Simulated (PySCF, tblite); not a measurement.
# C6H12O2: a rotation path, then NMR shifts on frames, part 2 of 2

tblite 0.8.0 and PySCF 2.14.0. Atoms count from 0. The steps go on from the part before.

## Step 4: Nuclear shieldings: image 3, PBE0/pcSseg-1

The job: settings as JSON, then the geometry in Å.

```
{"job": {"kind": "nmr", "xc": "PBE0", "basis": "pcSseg-1", "pop": false}, "charge": 0, "multiplicity": 1}
C     -2.522500     0.112000    -1.616400
C     -1.623400    -0.058900    -0.661400
C     -1.977500    -0.015000     0.805000
O     -1.518700     1.161300     1.426700
C     -0.168200    -0.307800    -0.979200
O      0.636700     0.014400     0.131000
C      2.008700    -0.235400    -0.065300
C      2.744400     0.112600     1.218200
H     -2.256700     0.099400    -2.660300
H     -3.561500     0.264400    -1.384800
H     -3.062000    -0.021600     0.931500
H     -1.553100    -0.899800     1.304100
H     -0.565300     1.203900     1.270200
H      0.139600     0.281800    -1.857600
H     -0.032900    -1.373900    -1.236700
H      2.381300     0.373600    -0.904000
H      2.163400    -1.295700    -0.321900
H      3.812300    -0.032000     1.084800
H      2.555500     1.149100     1.484700
H      2.394700    -0.521500     2.028500
```

Level: GIAO PBE0/pcSseg-1 NMR shielding, non-relativistic, gas phase.

The log of the run:

```text
coarse grid: 16128 points
cycle   1  E = -385.5836856560  dE =  9.469e-01  |g| = 7.918e-01  |ddm| = 3.809e+00
cycle   2  E = -385.4874587854  dE =  9.623e-02  |g| = 1.089e+00  |ddm| = 1.503e+00
cycle   3  E = -385.7017753504  dE = -2.143e-01  |g| = 9.918e-02  |ddm| = 9.657e-01
cycle   4  E = -385.7035777196  dE = -1.802e-03  |g| = 3.614e-02  |ddm| = 1.074e-01
cycle   5  E = -385.7038788735  dE = -3.012e-04  |g| = 7.262e-03  |ddm| = 3.433e-02
cycle   6  E = -385.7038868066  dE = -7.933e-06  |g| = 3.309e-03  |ddm| = 7.425e-03
cycle   7  E = -385.7038887953  dE = -1.989e-06  |g| = 5.357e-04  |ddm| = 2.910e-03
final grid: 154128 points
cycle   8  E = -385.7742158678  dE = -3.885e-05  |g| = 1.290e-02  |ddm| = 3.207e-02
cycle   9  E = -385.7741913901  dE =  2.448e-05  |g| = 1.753e-02  |ddm| = 2.009e-02
cycle  10  E = -385.7742488064  dE = -5.742e-05  |g| = 1.573e-03  |ddm| = 1.197e-02
cycle  11  E = -385.7742493335  dE = -5.271e-07  |g| = 1.275e-04  |ddm| = 1.408e-03
cycle  12  E = -385.7742493354  dE = -1.871e-09  |g| = 9.661e-05  |ddm| = 1.672e-04
cycle  13  E = -385.7742493371  dE = -1.736e-09  |g| = 1.797e-05  |ddm| = 8.062e-05
cycle  14  E = -385.7742493372  dE = -5.582e-11  |g| = 6.581e-06  |ddm| = 1.652e-05
converged SCF energy = -385.7742493372

GIAO shielding tensors (ppm)
atom      isotropic    diamagn.    paramagn.     s11        s22        s33       span
  0 C       70.361     250.537    -180.175    -34.729     89.558    156.255    190.984
  1 C       30.266     262.647    -232.380    -92.113     33.017    149.895    242.009
  2 C      116.691     241.731    -125.040     93.389    110.599    146.085     52.696
  3 O      289.365     393.107    -103.743    247.120    296.259    324.715     77.596
  4 C      108.016     245.136    -137.119     75.623     94.228    154.198     78.575
  5 O      290.850     403.430    -112.579    241.086    308.091    323.373     82.287
  6 C      116.030     243.863    -127.833     83.640     97.525    166.925     83.285
  7 C      168.906     246.965     -78.058    152.766    168.027    185.926     33.160
  8 H       26.598      31.030      -4.433     23.704     25.265     30.824      7.120
  9 H       26.342      29.838      -3.496     23.091     25.170     30.765      7.674
 10 H       27.676      29.797      -2.121     23.556     27.259     32.214      8.658
 11 H       26.943      30.485      -3.543     25.115     25.380     30.333      5.218
 12 H       29.564      35.275      -5.711     17.652     27.985     43.055     25.403
 13 H       27.218      32.480      -5.262     23.416     26.611     31.628      8.212
 14 H       27.135      31.638      -4.503     23.194     26.704     31.508      8.314
 15 H       28.101      30.452      -2.351     23.817     27.491     32.996      9.179
 16 H       28.115      30.514      -2.400     24.234     27.446     32.664      8.429
 17 H       30.636      26.683       3.953     26.554     27.632     37.723     11.169
 18 H       30.300      29.892       0.408     26.516     28.989     35.396      8.880
 19 H       30.157      29.815       0.342     26.361     28.567     35.543      9.181
```

Run time: 85 s. Hardware: 1 thread, shared host.

Key values: δ C1 156.7, C0 116.6, C4 78.9, C6 70.9, H9 5.38, H8 5.12 ppm.

## Step 5: Nuclear shieldings: image 7, PBE0/pcSseg-1

The job: settings as JSON, then the geometry in Å.

```
{"job": {"kind": "nmr", "xc": "PBE0", "basis": "pcSseg-1", "pop": false}, "charge": 0, "multiplicity": 1}
C     -2.508800    -0.519600    -1.470900
C     -1.603900    -0.102500    -0.601500
C     -1.966900     0.363400     0.786700
O     -1.815800     1.759100     0.934600
C     -0.140000    -0.008500    -0.959400
O      0.650200    -0.182200     0.193700
C      2.035300    -0.168100    -0.059500
C      2.765700    -0.395900     1.254100
H     -2.243000    -0.836000    -2.465700
H     -3.554200    -0.549300    -1.219300
H     -3.016600     0.150100     0.995200
H     -1.338400    -0.166800     1.515400
H     -0.889300     1.970500     0.776100
H      0.069800     0.979500    -1.411400
H      0.110200    -0.768700    -1.715900
H      2.325400     0.800100    -0.500500
H      2.294400    -0.957900    -0.782500
H      3.839200    -0.355500     1.094200
H      2.482500     0.366900     1.974300
H      2.499200    -1.368000     1.659400
```

Method: GIAO PBE0/pcSseg-1 NMR shielding, non-relativistic, gas phase.

The log of the run:

```text
coarse grid: 16128 points
cycle   1  E = -385.5766306843  dE =  9.359e-01  |g| = 8.017e-01  |ddm| = 3.819e+00
cycle   2  E = -385.4759493547  dE =  1.007e-01  |g| = 1.110e+00  |ddm| = 1.552e+00
cycle   3  E = -385.6979511675  dE = -2.220e-01  |g| = 1.023e-01  |ddm| = 9.864e-01
cycle   4  E = -385.6998141075  dE = -1.863e-03  |g| = 3.771e-02  |ddm| = 1.074e-01
cycle   5  E = -385.7001265339  dE = -3.124e-04  |g| = 8.208e-03  |ddm| = 3.574e-02
cycle   6  E = -385.7001359918  dE = -9.458e-06  |g| = 3.818e-03  |ddm| = 8.774e-03
cycle   7  E = -385.7001387408  dE = -2.749e-06  |g| = 4.970e-04  |ddm| = 3.515e-03
final grid: 154128 points
cycle   8  E = -385.7707725990  dE = -4.361e-05  |g| = 1.316e-02  |ddm| = 3.318e-02
cycle   9  E = -385.7707464376  dE =  2.616e-05  |g| = 1.801e-02  |ddm| = 2.118e-02
cycle  10  E = -385.7708071111  dE = -6.067e-05  |g| = 1.630e-03  |ddm| = 1.247e-02
cycle  11  E = -385.7708076765  dE = -5.653e-07  |g| = 1.406e-04  |ddm| = 1.448e-03
cycle  12  E = -385.7708076786  dE = -2.142e-09  |g| = 1.080e-04  |ddm| = 1.923e-04
cycle  13  E = -385.7708076809  dE = -2.300e-09  |g| = 2.034e-05  |ddm| = 9.369e-05
cycle  14  E = -385.7708076810  dE = -7.356e-11  |g| = 8.640e-06  |ddm| = 2.179e-05
converged SCF energy = -385.7708076810

GIAO shielding tensors (ppm)
atom      isotropic    diamagn.    paramagn.     s11        s22        s33       span
  0 C       70.123     250.552    -180.430    -33.777     89.990    154.155    187.932
  1 C       29.919     262.654    -232.735    -91.885     33.138    148.502    240.387
  2 C      118.232     243.068    -124.836     93.832    110.488    150.376     56.544
  3 O      300.369     391.029     -90.660    272.342    299.503    329.264     56.922
  4 C      110.867     246.605    -135.738     78.297     93.641    160.664     82.367
  5 O      288.666     402.596    -113.930    243.579    301.701    320.719     77.140
  6 C      116.065     244.235    -128.170     84.224     97.725    166.245     82.021
  7 C      168.869     246.656     -77.787    153.283    167.541    185.783     32.501
  8 H       26.578      31.158      -4.579     23.645     25.211     30.879      7.234
  9 H       26.296      29.866      -3.570     23.105     25.165     30.619      7.514
 10 H       27.810      30.077      -2.267     23.787     27.468     32.174      8.386
 11 H       26.620      31.054      -4.434     23.872     26.674     29.313      5.442
 12 H       31.109      34.553      -3.444     20.986     30.877     41.464     20.478
 13 H       27.057      32.209      -5.152     24.295     26.264     30.612      6.317
 14 H       27.539      32.913      -5.374     23.577     26.754     32.285      8.707
 15 H       28.113      30.843      -2.730     24.220     27.468     32.651      8.431
 16 H       28.119      30.583      -2.465     23.794     27.713     32.850      9.057
 17 H       30.670      26.735       3.934     26.656     27.728     37.626     10.970
 18 H       30.260      29.934       0.326     26.262     28.995     35.524      9.262
 19 H       30.172      29.614       0.558     26.493     28.379     35.644      9.151
```

Run time: 89 s. Hardware: 1 thread, shared host.

This run: δ C1 157.0, C0 116.8, C4 76.1, C6 70.9, H9 5.42, H8 5.14 ppm.

## Step 6: Nuclear shieldings: image 8, PBE0/pcSseg-1

The job: settings as JSON, then the geometry in Å.

```
{"job": {"kind": "nmr", "xc": "PBE0", "basis": "pcSseg-1", "pop": false}, "charge": 0, "multiplicity": 1}
C     -2.489100    -0.688900    -1.433300
C     -1.635500    -0.085600    -0.622600
C     -2.067300     0.509500     0.699300
O     -1.272100     1.574100     1.144300
C     -0.174600     0.043600    -0.967700
O      0.623100    -0.179200     0.178100
C      2.006500    -0.095100    -0.081000
C      2.761300    -0.318600     1.219100
H     -2.175300    -1.145900    -2.356200
H     -3.538400    -0.746600    -1.201900
H     -3.085400     0.898300     0.618300
H     -2.070600    -0.301200     1.447500
H     -0.364000     1.239300     1.183600
H      0.014800     1.060700    -1.355300
H      0.091700    -0.670600    -1.760500
H      2.248000     0.894700    -0.500600
H      2.289800    -0.855500    -0.825300
H      3.831000    -0.286900     1.033700
H      2.502300     0.451200     1.941100
H      2.498600    -1.286700     1.636300
```

With the program's defaults for keys left out, this is: GIAO PBE0/pcSseg-1 NMR shielding, non-relativistic, gas phase.

The log of the run:

```text
coarse grid: 16128 points
cycle   1  E = -385.5852463493  dE =  9.468e-01  |g| = 7.885e-01  |ddm| = 3.824e+00
cycle   2  E = -385.4988865077  dE =  8.636e-02  |g| = 1.063e+00  |ddm| = 1.458e+00
cycle   3  E = -385.7021227160  dE = -2.032e-01  |g| = 9.652e-02  |ddm| = 9.164e-01
cycle   4  E = -385.7037723583  dE = -1.650e-03  |g| = 3.752e-02  |ddm| = 1.028e-01
cycle   5  E = -385.7040812510  dE = -3.089e-04  |g| = 9.209e-03  |ddm| = 3.571e-02
cycle   6  E = -385.7040945334  dE = -1.328e-05  |g| = 4.065e-03  |ddm| = 9.953e-03
cycle   7  E = -385.7040982500  dE = -3.717e-06  |g| = 6.444e-04  |ddm| = 3.466e-03
final grid: 154128 points
cycle   8  E = -385.7746577841  dE = -4.126e-05  |g| = 1.338e-02  |ddm| = 3.389e-02
cycle   9  E = -385.7746306858  dE =  2.710e-05  |g| = 1.837e-02  |ddm| = 2.048e-02
cycle  10  E = -385.7746925946  dE = -6.191e-05  |g| = 1.607e-03  |ddm| = 1.218e-02
cycle  11  E = -385.7746931526  dE = -5.579e-07  |g| = 1.720e-04  |ddm| = 1.478e-03
cycle  12  E = -385.7746931551  dE = -2.537e-09  |g| = 1.405e-04  |ddm| = 2.476e-04
cycle  13  E = -385.7746931586  dE = -3.501e-09  |g| = 1.992e-05  |ddm| = 1.051e-04
cycle  14  E = -385.7746931587  dE = -6.025e-11  |g| = 1.020e-05  |ddm| = 2.310e-05
converged SCF energy = -385.7746931587

GIAO shielding tensors (ppm)
atom      isotropic    diamagn.    paramagn.     s11        s22        s33       span
  0 C       75.228     250.152    -174.923    -30.483     97.556    158.612    189.096
  1 C       27.640     263.507    -235.867    -90.825     32.053    141.693    232.518
  2 C      117.165     240.207    -123.043     88.797    109.393    153.304     64.508
  3 O      314.030     393.175     -79.145    278.991    302.207    360.894     81.903
  4 C      107.108     246.114    -139.006     74.299     93.421    153.603     79.304
  5 O      286.736     402.339    -115.602    242.261    303.621    314.327     72.066
  6 C      116.147     244.451    -128.305     83.175     98.463    166.803     83.628
  7 C      168.863     246.692     -77.829    153.242    167.487    185.860     32.617
  8 H       26.613      31.248      -4.635     23.318     25.475     31.045      7.727
  9 H       26.723      29.769      -3.046     23.704     25.504     30.962      7.258
 10 H       27.189      28.832      -1.643     22.675     27.385     31.508      8.832
 11 H       26.752      29.533      -2.781     22.920     26.489     30.847      7.926
 12 H       28.910      35.420      -6.510     16.378     26.443     43.909     27.531
 13 H       26.962      31.854      -4.892     24.603     26.012     30.270      5.667
 14 H       27.586      33.085      -5.499     23.627     26.762     32.369      8.742
 15 H       28.140      30.877      -2.737     24.375     27.531     32.515      8.141
 16 H       28.127      30.656      -2.529     23.782     27.664     32.934      9.152
 17 H       30.646      26.699       3.947     26.610     27.649     37.679     11.069
 18 H       30.319      29.842       0.477     26.231     29.159     35.568      9.337
 19 H       30.179      29.651       0.527     26.454     28.417     35.665      9.211
```

It took 88 s on 1 thread, shared host.

In short: δ C1 159.3, C0 111.7, C4 79.8, C6 70.8, H8 5.10, H9 4.99 ppm.

## Step 7: Comparing the runs: NMR shifts

Shifts (ppm) of some atoms, chosen among heavy atoms and hydrogens apart, with basis size and wall time:

```
  frame     C1     C0    C4   H10   H12    O5    O3  functions     time
image 0  154.4  122.9  83.0  4.24  2.63  53.9  44.4        196  2.1 min
image 3  156.7  116.6  78.9  4.04  2.15  45.2  46.7        196     85 s
image 7  157.0  116.8  76.1  3.91  0.61  47.4  35.7        196     89 s
image 8  159.3  111.7  79.8  4.53  2.81  49.3  22.0        196     88 s
```

## Step 8: What came out

The summary covers parts 1 to 2.

| quantity | value |
| --- | --- |
| barrier | 0.089 eV (2.1 kcal/mol) at image 7 |
| end to end (GFN2-xTB) | 0.014 eV |
| ¹³C shifts against TMS (PBE0/pcSseg-1, image 0) | 154.4, 122.9, 83.0, 72.7, 71.3, 18.0 ppm |
| ¹H shifts against TMS (PBE0/pcSseg-1, image 0) | 5.42, 5.40, 4.66, 4.37, 4.24, 4.14, 3.70, 3.55, 2.63, 1.50, 1.42, 1.07 ppm |
| ¹⁷O shifts against H2O (PBE0/pcSseg-1, image 0) | 53.9, 44.4 ppm |
| surface potential, least and greatest | -1.94 V and 0.85 V |
| range of the shift of O3 | 22.0 to 46.7 ppm |

In words: Along the band the dihedral turns by 94°, and the top (dihedral 31°) lies 2.1 kcal/mol above the start (GFN2-xTB, rough), so at room temperature this motion is fast. Ends this close can change order at a higher level. The top was not checked by a frequency run. Shifts at one fixed geometry are not the observed spectrum, which averages over the motion. In the first frame run (image 0): Shielding is most anisotropic at C1 (span 249 ppm, paramagnetic term -231 ppm). Across the 4 runs the shift of O3 moves most, between 22.0 (image 8) and 46.7 ppm (image 3).
